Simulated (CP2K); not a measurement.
# SnHSeClF (SMILES [F][Sn]([Cl])[SeH]): IPEA1-xTB

Aim: the energy change on altering one bond length of SnHSeClF at IPEA1-xTB, from 2 runs. 

Program for the calculation: CP2K 2026.2.

5 further runs of the same task are left out: 2 that didn't finish, 3 set aside as unsound or not needed.

## 1. Starting point

The species is SnHSeClF (5 atoms), meant as a doublet with charge 0. As SMILES, `[F][Sn]([Cl])[SeH]`. The shape comes from GFN2-xTB, which is rough for such elements, and wasn't checked as a minimum. This is one conformer, not always the lowest.

Bond lengths: F1–Sn2 2.085 Å, Sn2–Cl3 2.390 Å, Sn2–Se4 2.817 Å, Se4–H5 1.441 Å. Angles: F1–Sn2–Cl3 101.2°, F1–Sn2–Se4 90.8°, Cl3–Sn2–Se4 103.8°, Sn2–Se4–H5 90.6°.

## 2. Energy and forces at IPEA1-xTB

job.inp

```
&global
  project_name job
  run_type ENERGY_FORCE
  print_level MEDIUM
&end global

&force_eval
  method QS
  &dft
    multiplicity 2
    uks T
    &qs
      method XTB
      eps_default 1.0E-10
      &xtb
        gfn_type TBLITE
        &tblite
          method IPEA1
        &end tblite
        check_atomic_charges F
      &end xtb
    &end qs
    &poisson
      periodic NONE
      poisson_solver ANALYTIC
    &end poisson
    &scf
      scf_guess ATOMIC
      eps_scf 1.0E-06
      max_scf 150
      added_mos 4
      &diagonalization
        algorithm STANDARD
      &end diagonalization
      &mixing
        method DIRECT_P_MIXING
        alpha 0.4
      &end mixing
      &smear ON
        method FERMI_DIRAC
        electronic_temperature [K] 300
      &end smear
    &end scf
    &print
      &moments
        periodic F
        reference COM
        max_moment 1
      &end moments
      &mo ON
        energies T
        occupation_numbers T
        ndigits 6
        &each
          qs_scf 0
        &end each
        add_last NUMERIC
      &end mo
      &hirshfeld OFF
      &end hirshfeld
    &end print
  &end dft
  &subsys
    &cell
      abc 14.3 15.4 14.9
      periodic NONE
    &end cell
    &coord
      UNIT bohr
      F     -2.0491056     2.1819156    -1.8617204
      Sn     0.9183124    -0.3902851    -2.1876981
      Cl    -1.3111109    -4.3168337    -2.0673226
      Se     2.2932582     0.4405330     2.8882007
      H      0.1486648     2.0846703     3.2285215
    &end coord
    &topology
      &center_coordinates
      &end center_coordinates
    &end topology
  &end subsys
  &print
    &forces ON
    &end forces
  &end print
&end force_eval
```

Command:

```
$ OMP_NUM_THREADS=1 cp2k.psmp -i job.inp > job.out 2>&1
```

Output (excerpt; [...] marks lines left out):

```text
CP2K| version string:                                       CP2K version 2026.2
[...]
 GLOBAL| Method name                                                        CP2K
[...]
 GLOBAL| Run type                                                   ENERGY_FORCE
[...]
                             - Atoms:                                          5
[...]
                             - Spherical basis functions:                     34
[...]
 Number of electrons:                                                         13
[...]
  *** SCF run converged in    18 steps ***
[...]
  Fermi energy:                                                -0.43480813811139
[...]
 TB_DIPOLE| Moment [Debye]          3.06387540      -0.47060919       1.72727375
 TB_DIPOLE| Derivative [a.u.]       0.00000000       0.00000000       0.00000000
[...]
 ENERGY| Total FORCE_EVAL ( QS ) energy [hartree]            -16.345887066801971
 FORCES| Atomic forces [hartree/bohr]
 FORCES|   Atom     x               y               z               |f|
 FORCES|      1 -9.11674795E-03  2.79247681E-03  2.59186033E-03   9.88082789E-03
 FORCES|      2  2.08080048E-02  4.61971933E-04  3.31820153E-02   3.91692816E-02
 FORCES|      3 -2.18713750E-03  2.62516804E-03  1.77849555E-04   3.42150670E-03
 FORCES|      4 -2.20375565E-02  3.47950354E-03 -3.11453983E-02   3.83118347E-02
 FORCES|      5  1.25334372E-02 -9.35912032E-03 -4.80632691E-03   1.63640141E-02
 FORCES| Sum     8.50014503E-17  4.85722573E-17  4.25007252E-17
 FORCES| Total atomic force                                       1.06727796E-16
[...]
```

Wall time 0.24 s (1 thread of Arm Neoverse V2, shared host).

## 3. The distorted shape

mol.inp

```
&GLOBAL
  PROJECT mol
  RUN_TYPE ENERGY_FORCE
  PRINT_LEVEL MEDIUM
&END GLOBAL

&FORCE_EVAL
  METHOD Quickstep
  &DFT
    MULTIPLICITY 2
    UNRESTRICTED_KOHN_SHAM T
    &QS
      METHOD XTB
      EPS_DEFAULT 1.0E-10
      &XTB
        GFN_TYPE TBLITE
        &TBLITE
          METHOD IPEA1
        &END TBLITE
        CHECK_ATOMIC_CHARGES F
      &END XTB
    &END QS
    &POISSON
      PERIODIC NONE
      POISSON_SOLVER ANALYTIC
    &END POISSON
    &SCF
      SCF_GUESS ATOMIC
      EPS_SCF 1.0E-06
      MAX_SCF 150
      ADDED_MOS 4
      &DIAGONALIZATION
        ALGORITHM STANDARD
      &END DIAGONALIZATION
      &MIXING
        METHOD DIRECT_P_MIXING
        ALPHA 0.4
      &END MIXING
      &SMEAR ON
        METHOD FERMI_DIRAC
        ELECTRONIC_TEMPERATURE [K] 300
      &END SMEAR
    &END SCF
    &PRINT
      &MOMENTS
        PERIODIC F
        REFERENCE COM
        MAX_MOMENT 1
      &END MOMENTS
      &MO ON
        ENERGIES T
        OCCUPATION_NUMBERS T
        NDIGITS 6
        &EACH
          QS_SCF 0
        &END EACH
        ADD_LAST NUMERIC
      &END MO
      &HIRSHFELD OFF
      &END HIRSHFELD
    &END PRINT
  &END DFT
  &SUBSYS
    &CELL
      ABC 14.3 15.9 14.9
      PERIODIC NONE
    &END CELL
    &COORD
      UNIT bohr
      F     -1.6032247     2.9672196    -1.8857955
      Sn     1.3641933     0.3950189    -2.2117733
      Cl    -1.3111109    -4.3168337    -2.0673226
      Se     2.7391391     1.2258370     2.8641256
      H      0.5945456     2.8699743     3.2044464
    &END COORD
    &TOPOLOGY
      &CENTER_COORDINATES
      &END CENTER_COORDINATES
    &END TOPOLOGY
  &END SUBSYS
  &PRINT
    &FORCES ON
    &END FORCES
  &END PRINT
&END FORCE_EVAL
```

Command:

```
$ OMP_NUM_THREADS=1 cp2k.psmp mol.inp > mol.out
```

Output (excerpt; [...] marks lines left out):

```text
CP2K| version string:                                       CP2K version 2026.2
[...]
 GLOBAL| Method name                                                        CP2K
[...]
 GLOBAL| Run type                                                   ENERGY_FORCE
[...]
                             - Atoms:                                          5
[...]
                             - Spherical basis functions:                     34
[...]
 Number of electrons:                                                         13
[...]
  *** SCF run converged in    22 steps ***
[...]
  Fermi energy:                                                -0.44821066552010
[...]
 TB_DIPOLE| Moment [Debye]          3.92581860       1.21723286       2.33891498
 TB_DIPOLE| Derivative [a.u.]       0.00000000       0.00000000       0.00000000
[...]
 ENERGY| Total FORCE_EVAL ( QS ) energy [hartree]            -16.315139771700810
 FORCES| Atomic forces [hartree/bohr]
 FORCES|   Atom     x               y               z               |f|
 FORCES|      1 -6.26026511E-03  4.32991837E-03  3.48778771E-03   8.37279973E-03
 FORCES|      2 -9.84164620E-03 -4.66656023E-02  3.06200637E-02   5.66756097E-02
 FORCES|      3  2.61719463E-02  4.77934835E-02 -6.87455933E-04   5.44945909E-02
 FORCES|      4 -2.22028389E-02  4.04310662E-03 -2.91229754E-02   3.68437303E-02
 FORCES|      5  1.21328039E-02 -9.50090620E-03 -4.29742005E-03   1.59981239E-02
 FORCES| Sum    -5.20417043E-17  8.32667268E-17  2.68882139E-17
 FORCES| Total atomic force                                       1.01806988E-16
[...]
```

It took 0.24 s on 1 thread of Arm Neoverse V2, shared host.

## 4. Results

Level: IPEA1-xTB.

| quantity | value |
| --- | --- |
| first shape: total energy | -16.34589 Eh |
| first shape: dipole moment (from atomic charges alone) | 3.55 D |
| first shape: HOMO energy (highest over α and β) | -11.96 eV |
| first shape: LUMO energy (lowest over α and β) | -11.71 eV |
| first shape: largest force on an atom | 2.014 eV/Å |
| distorted shape: total energy | -16.31514 Eh |
| distorted shape: dipole moment (from atomic charges alone) | 4.73 D |
| distorted shape: HOMO energy (highest over α and β) | -12.25 eV |
| distorted shape: LUMO energy (lowest over α and β) | -12.14 eV |
| distorted shape: largest force on an atom | 2.914 eV/Å |
| energy change with the Sn2–Cl3 bond stretched from 2.390 to 2.868 Å | 0.837 eV |

With the Sn2–Cl3 bond stretched from 2.390 to 2.868 Å the energy rises by 0.84 eV (19.3 kcal/mol). The first shape isn't relaxed at this level, so the change isn't measured from a minimum. The largest force (first shape) is 2.01 eV/Å: the shape isn't a stationary point for this species at this level. The dipole (first shape) comes from point charges on the atoms alone, without atomic dipoles, so it is partial. The dipole (distorted shape) comes from point charges on the atoms alone, without atomic dipoles, so it is partial.
